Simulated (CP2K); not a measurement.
**C2H10BNSi (SMILES CB(N)C[SiH3]) at GFN2-xTB**

Aim: the vertical ionisation energy of C2H10BNSi at GFN2-xTB, from 2 runs. 

The results are computed with CP2K 2026.2.

1 further run of the same task is left out (set aside as unsound or not needed).

## 1. The system as given

The species is C2H10BNSi (15 atoms), meant as a singlet with charge 0. SMILES: `CB(N)C[SiH3]`. Geometry: a rough force-field guess. This is one conformer, not always the lowest.

Bond lengths: C1–B2 1.529 Å, B2–N3 1.521 Å, B2–C4 1.636 Å, C4–Si5 1.837 Å, C1–H6 1.134 Å, C1–H7 1.155 Å, C1–H8 1.072 Å, N3–H9 1.073 Å, N3–H10 1.064 Å, C4–H11 1.176 Å, C4–H12 1.061 Å, Si5–H13 1.531 Å, Si5–H14 1.484 Å, Si5–H15 1.449 Å. Some angles: C1–B2–N3 118.4°, C1–B2–C4 122.2°, N3–B2–C4 119.3°, B2–C4–Si5 109.8°, B2–C1–H6 112.8°, B2–C1–H7 110.2°, B2–C1–H8 112.8°, B2–N3–H9 103.9°, B2–N3–H10 105.4°, B2–C4–H11 104.9°.

## 2. The energy at GFN2-xTB

Contents of gas.inp:

```
&GLOBAL
  PROJECT gas
  RUN_TYPE ENERGY
  PRINT_LEVEL MEDIUM
&END GLOBAL
&FORCE_EVAL
  METHOD QS
  &DFT
    CHARGE 0
    MULTIPLICITY 1
    &QS
      METHOD XTB
      EPS_DEFAULT 1.0E-10
      &XTB
        GFN_TYPE TBLITE
        &TBLITE
          METHOD GFN2
        &END TBLITE
        CHECK_ATOMIC_CHARGES F
      &END XTB
    &END QS
    &POISSON
      PERIODIC NONE
      POISSON_SOLVER ANALYTIC
    &END POISSON
    &SCF
      SCF_GUESS ATOMIC
      EPS_SCF 1.0E-07
      MAX_SCF 150
      ADDED_MOS 4
      &DIAGONALIZATION
        ALGORITHM STANDARD
      &END DIAGONALIZATION
      &MIXING
        METHOD DIRECT_P_MIXING
        ALPHA 0.4
      &END MIXING
      &SMEAR ON
        METHOD FERMI_DIRAC
        ELECTRONIC_TEMPERATURE [K] 300
      &END SMEAR
    &END SCF
    &PRINT
      &MOMENTS
        PERIODIC F
        REFERENCE COM
        MAX_MOMENT 1
      &END MOMENTS
      &MO ON
        ENERGIES T
        OCCUPATION_NUMBERS T
        NDIGITS 6
        &EACH
          QS_SCF 0
        &END EACH
        ADD_LAST NUMERIC
      &END MO
      &HIRSHFELD OFF
      &END HIRSHFELD
    &END PRINT
  &END DFT
  &SUBSYS
    &CELL
      ABC [angstrom] 20.1 20.1 20.5
      PERIODIC NONE
    &END CELL
    &COORD
      C     -1.730300    -0.079200    -0.588200
      B     -0.272800    -0.539700    -0.576100
      N      0.305800    -1.142200    -1.846600
      C      0.653800    -0.469800     0.770700
      Si     0.933800     1.283500     1.242400
      H     -2.217100    -0.189100    -1.606400
      H     -1.792200     1.051700    -0.363900
      H     -2.329500    -0.577900     0.147800
      H      1.205800    -0.581200    -2.010800
      H      0.640000    -2.114800    -1.572100
      H      0.008800    -0.984500     1.609100
      H      1.566700    -0.995200     0.644500
      H     -0.379000     2.017500     1.526200
      H      1.745500     1.316300     2.484400
      H      1.638800     1.953800     0.168400
    &END COORD
    &TOPOLOGY
      &CENTER_COORDINATES
      &END CENTER_COORDINATES
    &END TOPOLOGY
  &END SUBSYS
&END FORCE_EVAL
```

Started as:

```
$ OMP_NUM_THREADS=1 cp2k.psmp -i gas.inp > gas.out 2>&1
```

The program printed:

```text
CP2K| version string:                                       CP2K version 2026.2
[...]
 GLOBAL| Method name                                                        CP2K
[...]
 GLOBAL| Run type                                                         ENERGY
[...]
                             - Atoms:                                         15
[...]
                             - Spherical basis functions:                     35
[...]
 Number of electrons:                                                         30
[...]
  *** SCF run converged in    20 steps ***
[...]
  Fermi energy:                                                -0.25346288114218
[...]
 TB_DIPOLE| Moment [Debye]          0.38085121       0.19858792       0.46136847
 TB_DIPOLE| Derivative [a.u.]       0.00000000       0.00000000       0.00000000
[...]
 ENERGY| Total FORCE_EVAL ( QS ) energy [hartree]            -15.227743400556628
[...]
```

Wall time 0.32 s (1 thread of Arm Neoverse V1, shared host).

## 3. The doublet cation

Contents of run.inp:

```
&GLOBAL
 PROJECT run
 RUN_TYPE ENERGY
 PRINT_LEVEL MEDIUM
&END GLOBAL
&FORCE_EVAL
 METHOD QS
 &DFT
  CHARGE 1
  MULTIPLICITY 2
  LSD T
  &QS
   METHOD XTB
   EPS_DEFAULT 1.0E-10
   &XTB
    GFN_TYPE TBLITE
    &TBLITE
     METHOD GFN2
    &END TBLITE
    CHECK_ATOMIC_CHARGES F
   &END XTB
  &END QS
  &POISSON
   PERIODIC NONE
   POISSON_SOLVER ANALYTIC
  &END POISSON
  &SCF
   SCF_GUESS ATOMIC
   EPS_SCF 1.0E-07
   MAX_SCF 150
   ADDED_MOS 8
   &DIAGONALIZATION
    ALGORITHM STANDARD
   &END DIAGONALIZATION
   &MIXING
    METHOD DIRECT_P_MIXING
    ALPHA 0.4
   &END MIXING
   &SMEAR ON
    METHOD FERMI_DIRAC
    ELECTRONIC_TEMPERATURE [K] 300
   &END SMEAR
  &END SCF
  &PRINT
   &MOMENTS
    PERIODIC F
    REFERENCE COM
    MAX_MOMENT 1
   &END MOMENTS
   &MO ON
    ENERGIES T
    OCCUPATION_NUMBERS T
    NDIGITS 6
    &EACH
     QS_SCF 0
    &END EACH
    ADD_LAST NUMERIC
   &END MO
   &HIRSHFELD OFF
   &END HIRSHFELD
  &END PRINT
 &END DFT
 &SUBSYS
  &CELL
   ABC [angstrom] 20.1 20.1 20.5
   PERIODIC NONE
  &END CELL
  &COORD
   C     -1.730300    -0.079200    -0.588200
   B     -0.272800    -0.539700    -0.576100
   N      0.305800    -1.142200    -1.846600
   C      0.653800    -0.469800     0.770700
   Si     0.933800     1.283500     1.242400
   H     -2.217100    -0.189100    -1.606400
   H     -1.792200     1.051700    -0.363900
   H     -2.329500    -0.577900     0.147800
   H      1.205800    -0.581200    -2.010800
   H      0.640000    -2.114800    -1.572100
   H      0.008800    -0.984500     1.609100
   H      1.566700    -0.995200     0.644500
   H     -0.379000     2.017500     1.526200
   H      1.745500     1.316300     2.484400
   H      1.638800     1.953800     0.168400
  &END COORD
  &TOPOLOGY
   &CENTER_COORDINATES
   &END CENTER_COORDINATES
  &END TOPOLOGY
 &END SUBSYS
&END FORCE_EVAL
```

Started as:

```
$ OMP_NUM_THREADS=1 cp2k.psmp -i run.inp > run.out 2>&1
```

The program printed:

```text
CP2K| version string:                                       CP2K version 2026.2
[...]
 GLOBAL| Method name                                                        CP2K
[...]
 GLOBAL| Run type                                                         ENERGY
[...]
                             - Atoms:                                         15
[...]
                             - Spherical basis functions:                     35
[...]
 Number of electrons:                                                         15
[...]
  *** SCF run converged in    37 steps ***
[...]
  Fermi energy:                                                -0.57756148183311
[...]
 TB_DIPOLE| Moment [Debye]          0.81324154      -0.57756506       0.07270076
 TB_DIPOLE| Derivative [a.u.]       0.00000000       0.00000000       0.00000000
[...]
 ENERGY| Total FORCE_EVAL ( QS ) energy [hartree]            -14.758866194562559
[...]
```

It took 0.46 s on 1 thread of Arm Neoverse V1, shared host.

## 4. Results

Level: GFN2-xTB.

| quantity | value |
| --- | --- |
| singlet C2H10BNSi: total energy | -15.22774 Eh |
| singlet C2H10BNSi: dipole moment (from atomic charges alone) | 0.63 D |
| singlet C2H10BNSi: HOMO energy | -9.72 eV |
| singlet C2H10BNSi: LUMO energy | -6.00 eV |
| singlet C2H10BNSi: HOMO–LUMO gap | 3.72 eV |
| doublet cation: total energy | -14.75887 Eh |
| doublet cation: HOMO energy (highest over α and β) | -15.91 eV |
| doublet cation: LUMO energy (lowest over α and β) | -15.54 eV |
| vertical ionisation energy (to the doublet cation) | 12.759 eV |

**Reading.** Removing an electron at fixed nuclei costs 12.76 eV (294 kcal/mol). xTB total energies overstate such differences by several eV unless an empirical shift is taken off; none is applied here. The dipole (singlet C2H10BNSi) comes from point charges on the atoms alone, without atomic dipoles, so it is partial.
